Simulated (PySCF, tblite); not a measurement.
# C5H8AlBr: geometry, infrared bands and NMR shifts

Wanted: the infrared bands and NMR shifts of C5H8AlBr (`C=C[CH2][Al]([Br])[CH]=C`), by calculation.

The runs use tblite 0.8.0 and PySCF 2.14.0, with density-fitted response routines of our own; the level of theory stands in each step. All values are computed, except where a source is named. Atoms count from 0, in the outputs and in this text.

**1. The molecule as given**

15 atoms, charge 0, multiplicity 1; geometry from: force field or distance geometry start.

Bonds of the start (Å): C0–C1 1.35, C1–C2 1.46, C2–Al3 2.01, Al3–Br4 2.36, Al3–C5 1.98, C5–C6 1.33, C0–H7 1.09, C0–H8 1.09, C1–H9 1.09, C2–H10 1.10, C2–H11 1.12, C5–H12 1.10, C6–H13 1.08, C6–H14 1.08.

**2. Geometry optimisation with GFN2-xTB**

Job settings and geometry (Å):

```
{"job": {"kind": "relax", "xc": "GFN2-xTB", "basis": "xTB"}, "charge": 0, "multiplicity": 1}
C      3.110200    -0.076500     0.017700
C      1.921600     0.083600    -0.595500
C      0.676600    -0.447500    -0.037900
Al    -0.704900     0.966300     0.314300
Br    -0.374600     3.200900    -0.372200
C     -2.552500     0.253500     0.417000
C     -2.889600    -0.684500    -0.461100
H      4.017000     0.335000    -0.416000
H      3.172000    -0.611900     0.967700
H      1.922700     0.628300    -1.536800
H      0.766800    -0.970900     0.926500
H      0.191000    -1.152900    -0.766300
H     -3.234700     0.643500     1.181600
H     -3.869400    -1.143500    -0.495900
H     -2.156600    -1.015400    -1.176400
```

The run is started by

```console
$ OMP_NUM_THREADS=1 python probes_run.py task.json out
```

The driver reads the jobs from task.json and runs them one after another.

Log:

```text
step      E/eV     max force
  0    -541.11062    2.102
  1    -541.21103    1.436
  2    -541.28723    0.757
  3    -541.33039    0.642
  4    -541.35306    0.575
  5    -541.37157    0.329
  6    -541.38175    0.289
  7    -541.38889    0.219
  8    -541.39382    0.183
  9    -541.39709    0.129
 10    -541.39965    0.138
 11    -541.40266    0.166
 12    -541.40675    0.251
 13    -541.41170    0.255
 14    -541.41632    0.180
 15    -541.42038    0.185
 16    -541.42451    0.183
 17    -541.42907    0.205
 18    -541.43323    0.162
 19    -541.43621    0.123
 20    -541.43844    0.130
 21    -541.44093    0.169
 22    -541.44441    0.187
 23    -541.44853    0.166
 24    -541.45271    0.167
 25    -541.45731    0.214
 26    -541.46363    0.333
 27    -541.47242    0.393
 28    -541.48114    0.296
 29    -541.48721    0.148
 30    -541.49097    0.121
 31    -541.49270    0.206
 32    -541.49489    0.172
 33    -541.49716    0.135
 34    -541.50080    0.112
 35    -541.50200    0.115
 36    -541.50523    0.120
 37    -541.50757    0.137
 38    -541.51038    0.131
 39    -541.51296    0.142
 40    -541.51576    0.173
 41    -541.51906    0.163
 42    -541.52325    0.218
 43    -541.52827    0.161
 44    -541.53256    0.185
 45    -541.53742    0.167
 46    -541.53982    0.098
 47    -541.54178    0.088
 48    -541.54406    0.107
 49    -541.54613    0.140
 50    -541.54770    0.136
 51    -541.54928    0.094
 52    -541.55091    0.100
 53    -541.55372    0.115
 54    -541.55497    0.085
 55    -541.55604    0.078
 56    -541.55670    0.078
 57    -541.55751    0.079
 58    -541.55848    0.080
 59    -541.55955    0.095
 60    -541.56066    0.106
 61    -541.56192    0.102
 62    -541.56342    0.105
 63    -541.56509    0.101
 64    -541.56609    0.134
 65    -541.56733    0.101
 66    -541.56801    0.058
 67    -541.56860    0.048
 68    -541.56898    0.054
 69    -541.56980    0.060
 70    -541.57050    0.066
 71    -541.57106    0.056
 72    -541.57146    0.067
 73    -541.57187    0.072
 74    -541.57243    0.066
 75    -541.57311    0.072
 76    -541.57367    0.057
 77    -541.57407    0.050
 78    -541.57442    0.043
 79    -541.57482    0.066
 80    -541.57522    0.062
 81    -541.57551    0.035
 82    -541.57568    0.028
 83    -541.57579    0.024
 84    -541.57590    0.027
 85    -541.57601    0.023
 86    -541.57611    0.025
 87    -541.57620    0.019
 88    -541.57626    0.018
 89    -541.57631    0.013
 90    -541.57634    0.017
 91    -541.57637    0.017
 92    -541.57640    0.012
 93    -541.57642    0.015
 94    -541.57644    0.016
 95    -541.57647    0.016
 96    -541.57651    0.021
 97    -541.57658    0.020
 98    -541.57665    0.025
 99    -541.57673    0.027
100    -541.57682    0.031
101    -541.57695    0.032
102    -541.57713    0.033
103    -541.57730    0.033
104    -541.57740    0.022
105    -541.57747    0.020
106    -541.57754    0.026
107    -541.57761    0.023
108    -541.57767    0.029
109    -541.57770    0.013
110    -541.57772    0.011
111    -541.57774    0.010
```

Relaxation path: (not every step is listed)

```csv
step,energy from step 0 (eV),largest force (eV/Å)
0,0.0000,2.1024
1,-0.1004,1.4358
2,-0.1766,0.7572
3,-0.2198,0.6419
4,-0.2424,0.5753
5,-0.2609,0.3293
6,-0.2711,0.2887
7,-0.2783,0.2195
8,-0.2832,0.1835
17,-0.3184,0.2045
26,-0.3530,0.3329
35,-0.3914,0.1146
44,-0.4219,0.1846
53,-0.4431,0.1145
62,-0.4528,0.1052
71,-0.4604,0.0560
80,-0.4646,0.0622
89,-0.4657,0.0132
98,-0.4660,0.0254
106,-0.4669,0.0263
107,-0.4670,0.0230
108,-0.4670,0.0290
109,-0.4671,0.0135
110,-0.4671,0.0108
111,-0.4671,0.0100
```

Close pairs (by a distance rule), those that changed most:

```csv
bond,before (Å),after (Å),change (Å)
Al3–Br4,2.361,2.265,-0.095
C1–C2,1.464,1.493,+0.030
C2–H11,1.124,1.096,-0.028
C0–C1,1.347,1.325,-0.022
C0–H8,1.092,1.079,-0.014
C0–H7,1.086,1.076,-0.010
Al3–C5,1.983,1.975,-0.008
C2–Al3,2.008,2.015,+0.007
```

The next job starts from the end point, and lists it.

**3. Infrared spectrum with GFN2-xTB**

Job settings and geometry (Å):

```
{"job": {"kind": "ir", "xc": "GFN2-xTB", "basis": "xTB"}, "charge": 0, "multiplicity": 1}
C      3.020406     0.277210     0.088752
C      2.011344     0.003163    -0.724874
C      0.750351    -0.682349    -0.312013
Al    -0.620758     0.719060     0.153019
Br     0.111616     2.748404     0.844091
C     -2.576985     0.460765     0.067835
C     -3.096511    -0.727085    -0.242874
H      3.903816     0.789035    -0.251232
H      3.001477    -0.009999     1.128271
H      2.062119     0.309685    -1.764210
H      0.945886    -1.320855     0.560109
H      0.385897    -1.334965    -1.113987
H     -3.277378     1.270184     0.291603
H     -4.161048    -0.919080    -0.286100
H     -2.464646    -1.575183    -0.471614
```

Log:

```text
mode    cm-1     km/mol
  1      14.5      0.19
  2      49.4      0.18
  3      63.1      1.41
  4      71.5      0.85
  5      89.5      1.70
  6     141.6     11.67
  7     185.8      8.69
  8     217.9     14.74
  9     375.2     13.46
 10     382.1     19.08
 11     407.9     15.23
 12     552.3     54.57
 13     586.8     51.65
 14     633.4    144.49
 15     679.0     62.58
 16     871.2     17.16
 17     925.1     10.62
 18     938.7     15.18
 19     965.4     14.80
 20    1001.3     14.66
 21    1009.9     16.41
 22    1034.3     12.35
 23    1086.1     42.79
 24    1163.3      7.40
 25    1232.9     10.64
 26    1292.3      5.63
 27    1403.1      4.94
 28    1406.2      1.72
 29    1433.3      1.54
 30    1614.6     13.90
 31    1685.2     28.43
 32    2880.4     16.06
 33    2901.0     12.37
 34    2915.5     47.60
 35    3023.7     31.10
 36    3035.5     46.17
 37    3048.8     48.83
 38    3091.2     21.91
 39    3128.8     31.87
```

The strongest bands and the atoms that carry them (share of the mass-weighted mode):

```csv
cm⁻¹,km/mol,atoms
552,54.6,"Al3 41 %, C2 13 %, C1 12 %, H7 11 %"
587,51.6,"H10 25 %, H11 24 %, C2 23 %"
633,144.5,"Al3 34 %, C5 20 %, C1 10 %"
679,62.6,"Al3 26 %, C2 23 %"
1086,42.8,"H11 43 %, C2 26 %, H10 23 %"
2916,47.6,H12 91 %
3036,46.2,"H13 62 %, H14 33 %"
3049,48.8,"H14 60 %, H13 30 %"
```

**4. Shielding tensors: PBE0/pcSseg-1**

The job, as its differences from that of step 3:

```diff
@@ -1,2 +1,2 @@
-{"job": {"kind": "ir", "xc": "GFN2-xTB", "basis": "xTB"}, "charge": 0, "multiplicity": 1}
+{"job": {"kind": "nmr", "xc": "PBE0", "basis": "pcSseg-1"}, "charge": 0, "multiplicity": 1}
 C      3.020406     0.277210     0.088752
```

Level: GIAO PBE0/pcSseg-1 NMR shielding, non-relativistic, gas phase.

Log:

```text
coarse grid: 59360 points
cycle   1  E = -3010.9221400972  dE = -6.818e-01  |g| = 8.157e-01  |ddm| = 3.555e+00
cycle   2  E = -3010.9183564000  dE =  3.784e-03  |g| = 5.884e-01  |ddm| = 9.245e-01
cycle   3  E = -3010.9908817644  dE = -7.253e-02  |g| = 1.435e-01  |ddm| = 6.095e-01
cycle   4  E = -3010.9960858847  dE = -5.204e-03  |g| = 3.197e-02  |ddm| = 1.327e-01
cycle   5  E = -3010.9962486922  dE = -1.628e-04  |g| = 1.614e-02  |ddm| = 3.342e-02
cycle   6  E = -3010.9963163589  dE = -6.767e-05  |g| = 1.484e-03  |ddm| = 1.334e-02
cycle   7  E = -3010.9963167725  dE = -4.137e-07  |g| = 8.095e-04  |ddm| = 2.141e-03
final grid: 123984 points
cycle   8  E = -3010.9963166239  dE =  4.877e-08  |g| = 9.910e-04  |ddm| = 1.777e-03
cycle   9  E = -3010.9963164551  dE =  1.687e-07  |g| = 1.290e-03  |ddm| = 1.987e-03
cycle  10  E = -3010.9963168677  dE = -4.126e-07  |g| = 1.426e-04  |ddm| = 1.099e-03
cycle  11  E = -3010.9963168733  dE = -5.626e-09  |g| = 1.393e-05  |ddm| = 1.270e-04
cycle  12  E = -3010.9963168733  dE = -3.865e-11  |g| = 3.004e-06  |ddm| = 1.556e-05
converged SCF energy = -3010.9963168733

GIAO shielding tensors (ppm)
atom      isotropic    diamagn.    paramagn.     s11        s22        s33       span
  0 C       65.585     252.923    -187.337    -49.443     87.664    158.536    207.979
  1 C       45.178     256.470    -211.292    -76.553     48.468    163.618    240.171
  2 C      162.724     253.151     -90.427    143.788    158.574    185.811     42.024
  3 Al     332.265     797.983    -465.718    291.761    337.544    367.491     75.730
  4 Br    2561.174    3126.571    -565.398   2144.052   2705.550   2833.919    689.867
  5 C       33.673     259.652    -225.979    -82.811     14.420    169.411    252.222
  6 C       34.060     254.361    -220.301    -97.636     36.015    163.802    261.438
  7 H       26.340      28.217      -1.877     22.664     26.126     30.231      7.567
  8 H       26.352      31.630      -5.277     22.008     26.327     30.722      8.713
  9 H       25.634      30.831      -5.197     23.067     26.121     27.713      4.646
 10 H       29.726      32.869      -3.143     25.976     28.572     34.631      8.656
 11 H       29.580      32.482      -2.902     25.222     28.322     35.195      9.973
 12 H       24.741      29.211      -4.470     21.435     24.285     28.502      7.068
 13 H       24.713      27.191      -2.478     21.830     24.195     28.113      6.283
 14 H       25.283      33.282      -7.999     21.668     24.283     29.897      8.229
```

It took 40 s on 1 thread of Arm Neoverse V2, shared host; peak memory 0.82 GiB.

Shifts follow as δ = σ(reference) − σ, with reference shieldings (ppm) from runs at the same level and on the same kind of geometry: 1H TMS 31.72, 13C TMS 186.9, 27Al AlH4- 490.0, 79Br HBr 2622. The references are single molecules in the gas phase. Shifts against hydride references such as AlH4− lie on their own scale. Atoms listed in one row are averaged.

```csv
atoms,environment,σ (ppm),δ (ppm)
C5,alkene CH,33.7,153.3
C6,terminal =CH2 carbon,34.1,152.9
C1,alkene CH,45.2,141.7
C0,terminal =CH2 carbon,65.6,121.3
C2,allylic sp3 CH2 bonded to Al,162.7,24.2
H13,hydrogen on a terminal =CH2 carbon,24.71,7.00
H12,hydrogen on an alkene CH,24.74,6.98
H14,hydrogen on a terminal =CH2 carbon,25.28,6.43
H9,hydrogen on an alkene CH,25.63,6.08
H7,hydrogen on a terminal =CH2 carbon,26.34,5.38
H8,hydrogen on a terminal =CH2 carbon,26.35,5.36
"H10, H11",hydrogen on an allylic sp3 CH2 bonded to Al,29.65,2.06
Al3,"aluminium bonded to 2 C, Br",332.3,157.7
Br4,bromine bonded to Al,2561,61
```

The run also stored atomic charges by several schemes (e):

```csv
atoms,Mulliken,IAO,Hirshfeld,ESP fit
C0,-0.16,-0.34,-0.12,-0.55
C1,-0.24,-0.12,-0.05,-0.15
C2,-0.56,-0.60,-0.20,-0.09
Al3,1.02,0.90,0.51,0.66
Br4,-0.39,-0.29,-0.19,-0.27
C5,-0.52,-0.48,-0.20,-0.46
C6,-0.15,-0.25,-0.08,-0.18
```

Mayer bond orders: C0–C1 1.96, C1–C2 1.03, C2–Al3 0.83, Al3–Br4 0.97, Al3–C5 0.88, C5–C6 1.94.

The fields below are evaluated on a grid from the run's orbitals.

Frontier orbitals at PBE0/pcSseg-1, with the share of their density that lies nearest to each atom:

```csv
orbital,energy (eV),lies on
HOMO,-6.81,C0 33 %; C1 22 %; C2 13 %
LUMO,-1.58,Al3 43 %; C6 17 %; C5 12 %
```

ELF in a plane through or near 10 of the atoms.

Ten even steps from ' ' (0.00) to '@' (1.00):
```
                                                        
                        ..::....                        
                    ::--++****++::                      
                  ..++####**%%%%++..                    
                  --##%%--##--%%++..                    
                  ..##%%--**==##::    **@@##            
                    --**####%%++....++@@@@@@--          
        --**++--==--    ====..::::%%##@@@@@@..          
        @@@@@@##**##--  ::  %%##..@@..::++..            
      ..@@@@@@==--%%++==##%%..::==%%++%%**==####..      
        ##@@%%==++%%++%%**@@%%--::::++++::%%@@@@**      
          ::++##%%######%%--**--  ..%%##--@@@@@@##      
          ..++##**++--==##@@##::  **@@@@##==%%@@::      
            ..==::..  ::##@@%%::  ++@@@@**              
                        --**==      ****..              
                                                        
                                                        
                                                        
                                                        
                                                        
```
The map spans 13.7 Å across and 11.0 Å up, centred on the molecule. Atoms in the plane (x, y in Å): C0 (-3.0, 0.1), C2 (-0.7, -0.8), Al3 (0.6, 0.8), Br4 (-0.4, 2.9), C5 (2.5, 0.7), C6 (3.1, -0.5), H7 (-4.0, 0.4), H12 (3.2, 1.6), H13 (4.2, -0.6), H14 (2.6, -1.4).

log10 of the density (e/Å³) in the same plane.

Values, 10 rows by 14 columns:
```
-4.0 -4.0 -4.0 -4.0 -4.0 -3.7 -3.0 -3.0 -3.9 -4.0 -4.0 -4.0 -4.0 -4.0
-4.0 -4.0 -4.0 -4.0 -3.3 -1.8 -1.0 -1.1 -2.0 -3.6 -4.0 -4.0 -4.0 -4.0
-4.0 -4.0 -4.0 -4.0 -2.5 -0.9  0.9  0.2 -1.2 -2.5 -2.6 -3.4 -4.0 -4.0
-4.0 -4.0 -2.9 -2.2 -1.9 -1.2 -0.2 -0.2 -1.0 -0.8 -0.4 -1.9 -3.9 -4.0
-4.0 -3.3 -1.4 -0.2 -0.3 -0.9 -0.9  1.3 -0.3  1.0 -0.2 -1.7 -3.0 -4.0
-4.0 -3.3 -1.4 -0.1  0.4  0.1  0.1 -0.4 -0.9 -0.1  0.7 -0.2 -1.9 -3.8
-4.0 -4.0 -2.6 -1.6 -1.0 -0.7  0.1 -0.6 -1.7 -0.1 -0.3 -1.0 -2.3 -4.0
-4.0 -4.0 -4.0 -3.1 -2.6 -2.2 -1.5 -1.7 -2.7 -1.9 -2.1 -3.0 -3.8 -4.0
-4.0 -4.0 -4.0 -4.0 -4.0 -4.0 -3.6 -3.8 -4.0 -4.0 -4.0 -4.0 -4.0 -4.0
-4.0 -4.0 -4.0 -4.0 -4.0 -4.0 -4.0 -4.0 -4.0 -4.0 -4.0 -4.0 -4.0 -4.0
```
The map spans 13.7 Å across and 11.0 Å up, centred on the molecule. Atoms in the plane (x, y in Å): C0 (-3.0, 0.1), C2 (-0.7, -0.8), Al3 (0.6, 0.8), Br4 (-0.4, 2.9), C5 (2.5, 0.7), C6 (3.1, -0.5), H7 (-4.0, 0.4), H12 (3.2, 1.6), H13 (4.2, -0.6), H14 (2.6, -1.4).

On the surface of density 0.002 e/bohr³ the electrostatic potential runs from -0.93 V near C0 to 2.47 V near Al3.

**5. Results**

| quantity | value |
| --- | --- |
| strongest single infrared mode (GFN2-xTB) | 633 cm⁻¹, 144 km/mol |
| zero-point energy (GFN2-xTB) | 68.0 kcal/mol |
| 13C shifts against TMS (PBE0/pcSseg-1) | 153.3, 152.9, 141.7, 121.3, 24.2 ppm |
| 1H shifts against TMS (PBE0/pcSseg-1, means over atoms taken as alike) | 7.00, 6.98, 6.43, 6.08, 5.38, 5.36, 2.06 ppm |
| 27Al shifts against AlH4- (PBE0/pcSseg-1) | 157.7 ppm |
| 79Br shifts against HBr (PBE0/pcSseg-1) | 61 ppm |
| surface potential, least and greatest | -0.93 V and 2.47 V |

What this shows: Over 111 steps the energy fell by 0.467 eV; of the close pairs, Al3–Br4 changed most, 2.361 to 2.265 Å. All 39 modes are real, so the xTB geometry is a minimum. The strongest single mode, at 633 cm⁻¹, is spread over many atoms; the largest shares are those of Al3, C5. GFN2-xTB is a fitted tight-binding method: band positions and strengths are rough. Its intensities can rank the bands wrongly. At PBE0/pcSseg-1: The widest tensor belongs to Br4: span 690 ppm, with a paramagnetic part of -565 ppm. At PBE0/pcSseg-1, counted by nearest atom on the grid, the HOMO lies on C0 33 %; C1 22 %, the LUMO on Al3 43 %; C6 17 %. Spin-orbit coupling is left out, which matters for shieldings and couplings at and beside the heavy atoms.
